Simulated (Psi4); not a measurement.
# SnNH4F (SMILES [NH2][SnH2][F]) at M06-L/def2-SVP (core potential)

What is the vertical singlet–triplet gap of SnNH4F at M06-L/def2-SVP (core potential)? 

The results are computed with Psi4 1.11.

1 further run of the same task is left out (set aside as unsound or not needed).

## (1) The molecule

SnNH4F: 7 atoms, total charge 0, spin state singlet. As SMILES, `[NH2][SnH2][F]`. Geometry: relaxed at PBE0-D4/def2-TZVP. This is one conformer, not always the lowest.

Bond lengths: N1–Sn2 1.995 Å, Sn2–F3 1.926 Å, N1–H4 1.008 Å, N1–H5 1.008 Å, Sn2–H6 1.699 Å, Sn2–H7 1.699 Å. Angles: N1–Sn2–F3 105.2°, N1–Sn2–H6 111.6°, N1–Sn2–H7 111.8°, F3–Sn2–H6 103.8°, F3–Sn2–H7 103.8°, Sn2–N1–H4 117.7°, Sn2–N1–H5 117.8°, H6–Sn2–H7 119.0°, H4–N1–H5 110.3°.

## (2) Energy and forces at M06-L/def2-SVP (core potential)

Input file fh4nsn.xyz:

```xyz
7
FH4NSn
N     -0.824600     0.088300    -0.943000
Sn     0.497700    -0.065100     0.542900
F      0.233900    -1.827500     1.272400
H     -1.584200     0.741400    -0.829600
H     -0.469500     0.125500    -1.885700
H      0.113100     0.971100     1.833800
H      2.094900    -0.101800    -0.036600
```

Input file run.py:

```python
import psi4

psi4.set_memory('2200 MB')
psi4.set_num_threads(1)
psi4.set_output_file('output.dat', False)

with open('fh4nsn.xyz') as f:
    atoms = ''.join(f.readlines()[2:])
mol = psi4.geometry('0 1\n' + atoms + 'symmetry c1')

psi4.set_options({
    'basis': 'def2-SVP',
    'puream': True,
    'e_convergence': 1e-09,
    'd_convergence': 1e-08,
    'scf_type': 'pk',
    'dft_radial_points': 99,
    'dft_spherical_points': 590,
})

E, wfn = psi4.gradient('m06-l', molecule=mol, return_wfn=True)
psi4.oeprop(wfn, 'WIBERG_LOWDIN_INDICES', 'MAYER_INDICES', 'MULLIKEN_CHARGES', title='M06-L')
print('gradient / Eh bohr^-1')
print(E.np.round(6))
print(f'energy = {wfn.energy():.10f} Eh')
```

Command:

```bash
$ python run.py
```

output.dat:

```text
[...]
    !!!  WARNING: ECP capability is in beta. Please check occupations closely.  !!!
[...]
  Running in c1 symmetry.
[...]
  Nuclear repulsion =  145.283382765587589
[...]
  Multiplicity = 1
[...]
  Nalpha       = 21
  Nbeta        = 21
[...]
    Number of basis functions: 74
[...]
   @RKS iter   1:  -370.95987223303058   -1.33161e+00   1.25670e-02 DIIS/ADIIS
[...]
   @RKS iter  12:  -371.32272724412348   -2.27374e-13   3.37370e-09 DIIS
[...]
    Orbital Energies [Eh]
    ---------------------
    Doubly Occupied:
       1A    -24.422209     2A    -14.165316     3A     -5.035662
       4A     -3.390243     5A     -3.388061     6A     -3.386924
       7A     -1.072598     8A     -0.996325     9A     -0.991876
      10A     -0.990119    11A     -0.989633    12A     -0.970635
      13A     -0.789629    14A     -0.480252    15A     -0.445763
      16A     -0.351572    17A     -0.337703    18A     -0.334546
      19A     -0.296743    20A     -0.288014    21A     -0.226892
[...]
  @RKS Final Energy:  -371.32272724412348
   => Energetics <=
    Nuclear Repulsion Energy =            145.2833827655875893
    One-Electron Energy =                -882.5244398022755377
    Two-Electron Energy =                 403.0966592004202766
    DFT Exchange-Correlation Energy =     -37.1783294078558413
    Empirical Dispersion Energy =           0.0000000000000000
    VV10 Nonlocal Energy =                  0.0000000000000000
    Total Energy =                       -371.3227272441234845
[...]
 Multipole Moments:
 ------------------------------------------------------------------------------------
     Multipole            Electronic (a.u.)      Nuclear  (a.u.)        Total (a.u.)
 ------------------------------------------------------------------------------------
 L = 1.  Multiply by 2.5417464519 to convert [e a0] to [Debye]
 Dipole X            :         12.7733105          -12.6133992            0.1599113
 Dipole Y            :         10.6796534           -9.3422708            1.3373826
 Dipole Z            :          7.3985760           -7.9986764           -0.6001004
 Magnitude           :                                                    1.4745455
[...]
  -Total Gradient:
     Atom            X                  Y                   Z
    ------   -----------------  -----------------  -----------------
       1        0.004225304768     0.002333682537     0.002953918008
       2       -0.007199328593    -0.009291284292    -0.002293897103
       3        0.001984581364     0.014683730841    -0.006311883031
       4        0.004534617063    -0.003553332681     0.001174766370
       5       -0.000399131738    -0.000866409011     0.005902068896
       6        0.000816757124    -0.003301368840    -0.003186055360
       7       -0.004330423370    -0.000517522692     0.001664696871
[...]
  Mulliken Charges: (a.u.)
   Center  Symbol    Alpha    Beta     Spin     Total
       1     N     3.76695  3.76695  0.00000 -0.53390
       2    SN    10.47469 10.47469  0.00000  1.05062
       3     F     4.74206  4.74206  0.00000 -0.48411
       4     H     0.42582  0.42582  0.00000  0.14836
       5     H     0.42583  0.42583  0.00000  0.14834
       6     H     0.58230  0.58230  0.00000 -0.16460
       7     H     0.58235  0.58235  0.00000 -0.16470
   Total alpha = 21.00000, Total beta = 21.00000, Total charge = -0.00000
  Mayer Bond Indices:
[...]
```

The script printed:

```text
gradient / Eh bohr^-1
[[ 0.004225  0.002334  0.002954]
 [-0.007199 -0.009291 -0.002294]
 [ 0.001985  0.014684 -0.006312]
 [ 0.004535 -0.003553  0.001175]
 [-0.000399 -0.000866  0.005902]
 [ 0.000817 -0.003301 -0.003186]
 [-0.00433  -0.000518  0.001665]]
energy = -371.3227272441 Eh
```

Run time: 26 s. Hardware: 1 thread of Intel Xeon Platinum 8488C (Sapphire Rapids), shared host; peak memory 1.1 GiB.

## (3) The triplet at the same level

Input file input.in:

```
memory 2.2 GB

molecule {
  0 3
  N     -0.824600     0.088300    -0.943000
  Sn     0.497700    -0.065100     0.542900
  F      0.233900    -1.827500     1.272400
  H     -1.584200     0.741400    -0.829600
  H     -0.469500     0.125500    -1.885700
  H      0.113100     0.971100     1.833800
  H      2.094900    -0.101800    -0.036600
  symmetry c1
}

set reference uks
set puream true
set e_convergence 1e-09
set d_convergence 1e-08
set scf_type pk
set dft_radial_points 99
set dft_spherical_points 590
set maxiter 100

e, wfn = gradient("m06-l/def2-SVP", return_wfn=True)
```

Command:

```bash
$ psi4 -i input.in -o input.out -n 1
```

input.out:

```text
[...]
    !!!  WARNING: ECP capability is in beta. Please check occupations closely.  !!!
[...]
  Running in c1 symmetry.
[...]
  Nuclear repulsion =  145.283382765587589
[...]
  Multiplicity = 3
[...]
  Nalpha       = 22
  Nbeta        = 20
[...]
    Number of basis functions: 74
[...]
   @UKS iter   1:  -370.60396208312392   -9.75695e-01   1.36048e-02 ADIIS/DIIS
[...]
   @UKS iter  21:  -371.10826751075297   -5.68434e-13   5.59121e-09 DIIS
[...]
   @S^2 Observed:                2.004595229E+00
[...]
    Orbital Energies [Eh]
    ---------------------
    Alpha Occupied:
       1A    -24.429777     2A    -14.287949     3A     -5.034097
       4A     -3.390608     5A     -3.387100     6A     -3.383046
       7A     -1.078918     8A     -1.006279     9A     -0.991820
      10A     -0.990959    11A     -0.986985    12A     -0.971589
      13A     -0.910642    14A     -0.550350    15A     -0.517578
      16A     -0.414060    17A     -0.391460    18A     -0.336884
      19A     -0.336183    20A     -0.310068    21A     -0.290508
      22A     -0.058209
    Alpha Virtual:
      23A     -0.015279    24A      0.004945    25A      0.055049
[...]
  @UKS Final Energy:  -371.10826751075297
   => Energetics <=
    Nuclear Repulsion Energy =            145.2833827655875893
    One-Electron Energy =                -881.3996043950244257
    Two-Electron Energy =                 402.1192505538960518
    DFT Exchange-Correlation Energy =     -37.1112964352122034
    Empirical Dispersion Energy =           0.0000000000000000
    VV10 Nonlocal Energy =                  0.0000000000000000
    Total Energy =                       -371.1082675107529667
[...]
 Multipole Moments:
 ------------------------------------------------------------------------------------
     Multipole            Electronic (a.u.)      Nuclear  (a.u.)        Total (a.u.)
 ------------------------------------------------------------------------------------
 L = 1.  Multiply by 2.5417464519 to convert [e a0] to [Debye]
 Dipole X            :         12.1782999          -12.6133992           -0.4350993
 Dipole Y            :         10.2110385           -9.3422708            0.8687677
 Dipole Z            :          7.0407448           -7.9986764           -0.9579316
 Magnitude           :                                                    1.3644419
[...]
  -Total Gradient:
     Atom            X                  Y                   Z
    ------   -----------------  -----------------  -----------------
       1        0.048112386312     0.008408980438     0.045873750469
       2       -0.056726058017    -0.006481399029    -0.056337851939
       3        0.001840826047     0.019988645790    -0.009533987848
       4        0.037804035091    -0.021136344687     0.000303527574
       5       -0.006864013303     0.003595982734     0.042653983330
       6       -0.002845486185    -0.007469699652    -0.020274920689
       7       -0.021587802695     0.002561376741    -0.002664153043
[...]
```

It took 54 s on 1 thread of Intel Xeon Platinum 8488C (Sapphire Rapids), shared host; peak memory 1.1 GiB.

## (4) Results

At M06-L/def2-SVP (core potential):

```
                                        quantity          value
                           singlet: total energy  -371.32273 Eh
                          singlet: dipole moment         3.75 D
                            singlet: HOMO energy       -6.17 eV
                            singlet: LUMO energy       -0.22 eV
                          singlet: HOMO–LUMO gap        5.95 eV
               singlet: largest force on an atom     0.828 eV/Å
                           triplet: total energy  -371.10827 Eh
                          triplet: dipole moment         3.47 D
     triplet: HOMO energy (highest over α and β)       -1.58 eV
                                   triplet: ⟨S²⟩          2.005
               triplet: largest force on an atom     4.125 eV/Å
vertical energy of the triplet above the singlet       5.836 eV
```

What this shows: At this shape the triplet lies 5.84 eV (135 kcal/mol) above the singlet. The largest force (singlet) is 0.83 eV/Å: the shape isn't a stationary point for this species at this level.
